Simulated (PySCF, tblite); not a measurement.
# C₄H₉F₃SeSi: geometry, infrared bands and NMR shifts

Aim: predict the infrared bands and NMR shifts of C₄H₉F₃SeSi (`FC(F)(F)CCC[Se][SiH3]`).

The runs use tblite 0.8.0 and PySCF 2.14.0, with density-fitted response routines of our own; the level of theory stands in each step. All values are computed, except where a source is named. Atoms count from 0, in the outputs and in this text.

## Step 1: Starting geometry

18 atoms, charge 0, multiplicity 1; geometry from: force field or distance geometry start.

Bonds of the start (Å): F0–C1 1.38, C1–F2 1.38, C1–F3 1.40, C1–C4 1.52, C4–C5 1.50, C5–C6 1.49, C6–Se7 1.96, Se7–Si8 2.28, C4–H9 1.11, C4–H10 1.12, C5–H11 1.12, C5–H12 1.12, C6–H13 1.08, C6–H14 1.14, Si8–H15 1.48, Si8–H16 1.48, Si8–H17 1.47.

## Step 2: Optimising the geometry with GFN2-xTB

Job settings and geometry (Å):

```
{"job": {"kind": "relax", "xc": "GFN2-xTB", "basis": "xTB"}, "charge": 0, "multiplicity": 1}
F     -1.209000     1.766900    -0.006900
C     -2.311200     0.985700     0.266200
F     -3.214200     1.624200     1.089300
F     -2.888100     0.685200    -0.971600
C     -1.813800    -0.300600     0.897100
C     -0.929200    -0.999000    -0.097600
C      0.295400    -0.272800    -0.548900
Se     1.476700     0.187700     0.941700
Si     3.597500     0.226100     0.101800
H     -1.250600    -0.014800     1.815900
H     -2.659600    -0.968400     1.192000
H     -0.644400    -2.013700     0.290600
H     -1.554700    -1.176900    -1.010900
H      0.169300     0.561000    -1.224600
H      0.890700    -1.050500    -1.125500
H      4.548000    -0.423200     1.038500
H      3.943600     1.657800    -0.086300
H      3.544900    -0.468400    -1.197000
```

On the command line:

```bash
$ OMP_NUM_THREADS=1 python probes_run.py task.json out
```

One launch serves the whole session: the jobs run in the order shown.

**Question.** This job is followed by: GFN2-xTB harmonic vibrations, gas phase; GIAO PBE0/pcSseg-1 NMR shielding, non-relativistic, gas phase. What will the session give for the following? strongest single infrared mode (GFN2-xTB); zero-point energy (GFN2-xTB); 13C shifts against TMS (PBE0/pcSseg-1); 1H shifts against TMS (PBE0/pcSseg-1, means over atoms taken as alike); 19F shifts against CFCl3 (PBE0/pcSseg-1, means over atoms taken as alike); 77Se shifts against Me2Se (PBE0/pcSseg-1); 29Si shifts against TMS (PBE0/pcSseg-1).

As calculated:

| quantity | value |
| --- | --- |
| strongest single infrared mode (GFN2-xTB) | 746 cm⁻¹, 638 km/mol |
| zero-point energy (GFN2-xTB) | 75.9 kcal/mol |
| 13C shifts against TMS (PBE0/pcSseg-1) | 136.5, 34.2, 32.0, 27.0 ppm |
| 1H shifts against TMS (PBE0/pcSseg-1, means over atoms taken as alike) | 4.67, 2.87, 2.46, 2.09 ppm |
| 19F shifts against CFCl3 (PBE0/pcSseg-1, means over atoms taken as alike) | -82.6 ppm |
| 77Se shifts against Me2Se (PBE0/pcSseg-1) | -322 ppm |
| 29Si shifts against TMS (PBE0/pcSseg-1) | -59.3 ppm |

**Reading.** The optimisation took 121 steps and gained 0.596 eV; among the close pairs (by a distance rule), C1–F3 changed most, from 1.398 to 1.345 Å. No mode is imaginary among the 48: a minimum at this level. The strongest single mode, at 746 cm⁻¹, is carried by H15, H17, H16. Unscaled tight-binding wavenumbers are off by several per cent, some by more. Its intensities can rank the bands wrongly. At PBE0/pcSseg-1: The widest tensor belongs to Se7: span 935 ppm, with a paramagnetic part of -922 ppm. Spin-orbit coupling is left out, which matters for shieldings and couplings at and beside the heavy atoms.

Wall time with 18 atoms in the input: PBE0/pcSseg-1 NMR shielding in PySCF, 54 s, on one thread of Arm Neoverse V2. Time covers all that its run computed. The hosts were shared with other jobs, which can slow a run.
